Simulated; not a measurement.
# Si64O defect cell: relaxing the atoms and phonons, part 2 of 3

Aim: for Si64O defect cell, 5 runs in a chain (relaxing the atoms and phonons).

DFT LDA, scalar-relativistic, plane waves, PAW.

### 5 Phonons

It takes the final geometry of step 4.

Contents of input.yaml:

```yaml
crystal:
  lattice:
    - [10.862, 0.0, 0.0]
    - [0.0, 10.862, 0.0]
    - [0.0, 0.0, 10.862]
  atoms:
    - { symbol: O, position: [0.05599009, 0.06900991, 0.0625] }
    - { symbol: Si, position: [0.9767860023, 0.97768319, 0.9772252475] }
    - { symbol: Si, position: [0.14731681, 0.1482139977, 0.1477747525] }
    - { symbol: Si, position: [0.003395878, 0.2594337697, 0.2596304919] }
    - { symbol: Si, position: [0.2586554629, 0.0030985025, 0.2584757094] }
    - { symbol: Si, position: [0.2592343441, 0.2588541147, 0.0032570771] }
    - { symbol: Si, position: [0.1219014975, 0.8663445371, 0.8665242906] }
    - { symbol: Si, position: [0.8655662303, 0.121604122, 0.8653695081] }
    - { symbol: Si, position: [0.8661458853, 0.8657656559, 0.1217429229] }
    - { symbol: Si, position: [0.9999627014, 0.2478737952, 0.7512657022] }
    - { symbol: Si, position: [1.0000210063, 0.7511607804, 0.2480037915] }
    - { symbol: Si, position: [0.2479645126, 0.9999799291, 0.751257516] }
    - { symbol: Si, position: [0.7513640125, 0.9999108559, 0.2478262833] }
    - { symbol: Si, position: [0.248048998, 0.7511611678, 1.0000289626] }
    - { symbol: Si, position: [0.7513703706, 0.2477829035, 0.9999024464] }
    - { symbol: Si, position: [0.1250891441, 0.3736359875, 0.8771737167] }
    - { symbol: Si, position: [0.1250200709, 0.8770354874, 0.373742484] }
    - { symbol: Si, position: [0.3738392196, 0.1249789937, 0.8769962085] }
    - { symbol: Si, position: [0.8771262048, 0.1250372986, 0.3737342978] }
    - { symbol: Si, position: [0.3738388322, 0.876951002, 0.1249710374] }
    - { symbol: Si, position: [0.8772170965, 0.3736296294, 0.1250975536] }
    - { symbol: Si, position: [5.0e-05, 5.0e-05, 0.499955] }
    - { symbol: Si, position: [5.0e-05, 0.499955, 5.0e-05] }
    - { symbol: Si, position: [0.499955, 5.0e-05, 5.0e-05] }
    - { symbol: Si, position: [0.996778, 0.743812, 0.743812] }
    - { symbol: Si, position: [0.743812, 0.996778, 0.743812] }
    - { symbol: Si, position: [0.743812, 0.743812, 0.996778] }
    - { symbol: Si, position: [0.12495, 0.12495, 0.625045] }
    - { symbol: Si, position: [0.12495, 0.625045, 0.12495] }
    - { symbol: Si, position: [0.625045, 0.12495, 0.12495] }
    - { symbol: Si, position: [0.128222, 0.381188, 0.381188] }
    - { symbol: Si, position: [0.381188, 0.128222, 0.381188] }
    - { symbol: Si, position: [0.381188, 0.381188, 0.128222] }
    - { symbol: Si, position: [0.502938, 0.251415, 0.251415] }
    - { symbol: Si, position: [0.251415, 0.502938, 0.251415] }
    - { symbol: Si, position: [0.251415, 0.251415, 0.502938] }
    - { symbol: Si, position: [0.622062, 0.873585, 0.873585] }
    - { symbol: Si, position: [0.873585, 0.622062, 0.873585] }
    - { symbol: Si, position: [0.873585, 0.873585, 0.622062] }
    - { symbol: Si, position: [0.499655, 0.248832, 0.75137] }
    - { symbol: Si, position: [0.499655, 0.75137, 0.248832] }
    - { symbol: Si, position: [0.248832, 0.499655, 0.75137] }
    - { symbol: Si, position: [0.75137, 0.499655, 0.248832] }
    - { symbol: Si, position: [0.248832, 0.75137, 0.499655] }
    - { symbol: Si, position: [0.75137, 0.248832, 0.499655] }
    - { symbol: Si, position: [0.625345, 0.37363, 0.876168] }
    - { symbol: Si, position: [0.625345, 0.876168, 0.37363] }
    - { symbol: Si, position: [0.37363, 0.625345, 0.876168] }
    - { symbol: Si, position: [0.876168, 0.625345, 0.37363] }
    - { symbol: Si, position: [0.37363, 0.876168, 0.625345] }
    - { symbol: Si, position: [0.876168, 0.37363, 0.625345] }
    - { symbol: Si, position: [0.999382, 0.501593, 0.501593] }
    - { symbol: Si, position: [0.501593, 0.999382, 0.501593] }
    - { symbol: Si, position: [0.501593, 0.501593, 0.999382] }
    - { symbol: Si, position: [0.497491, 0.748945, 0.748945] }
    - { symbol: Si, position: [0.748945, 0.497491, 0.748945] }
    - { symbol: Si, position: [0.748945, 0.748945, 0.497491] }
    - { symbol: Si, position: [0.125618, 0.623407, 0.623407] }
    - { symbol: Si, position: [0.623407, 0.125618, 0.623407] }
    - { symbol: Si, position: [0.623407, 0.623407, 0.125618] }
    - { symbol: Si, position: [0.627509, 0.376055, 0.376055] }
    - { symbol: Si, position: [0.376055, 0.627509, 0.376055] }
    - { symbol: Si, position: [0.376055, 0.376055, 0.627509] }
    - { symbol: Si, position: [0.500153, 0.500153, 0.500153] }
    - { symbol: Si, position: [0.624847, 0.624847, 0.624847] }
scf:
  occupations: { method: fixed }
output:
  stress: false
  eigenvalues: true
kpoints:
  mp_grid: { grid: [2, 2, 2], shift: [0.5, 0.5, 0.5] }
hamiltonian:
  xc: lda
basis:
  xc_grid: 3
phonons:
  supercell: [1, 1, 1]
  displaced_sites: [0, 1, 2]
  amplitude: 0.01
```

Started as:

```bash
> dft run input.yaml --threads 8 --pin off --max-ram 18432MiB --backend cpu --events-out ev --progress --plain --runs-dir out
```

The log of the run, shortened:

```text
Warning: RAYON_NUM_THREADS=8 ignored (pool sized by the plan → 8); use --threads N
[...]
Pseudopotentials: kind: paw
Pseudopotential: O, paw, valence charge 6, recommended cutoff 420 eV (normal), O.paw
Pseudopotential: Si, paw, valence charge 4, recommended cutoff 420 eV (normal), Si.paw
Functional definition: SPW92
[...]
Crystal: 65 atoms, lattice volume = 1281.532 Å³
[...]
  frequencies among the named sites at Γ of the cell (cm⁻¹): 74.81 83.00 216.70 376.99 377.16 382.63 382.69 607.28 1147.07
  unstable modes among the named sites: 0
  frequencies as built, with no sum rule (cm⁻¹): 74.81 82.99 216.70 376.99 377.16 382.63 382.69 607.28 1147.07
  zero-point energy: 0.226168 eV/cell   skipped modes (ω ≤ 0): 0
  not written: the harmonic force-constant file, the file of eigenvectors (these modes' are written with the force constants), the density of states and the dispersion, which are of every site
```

Run time: 6.6 min. Hardware: 8 threads of Arm Neoverse N1, shared host; peak memory 4.1 GiB.

(Continued in part 3 of 3.)
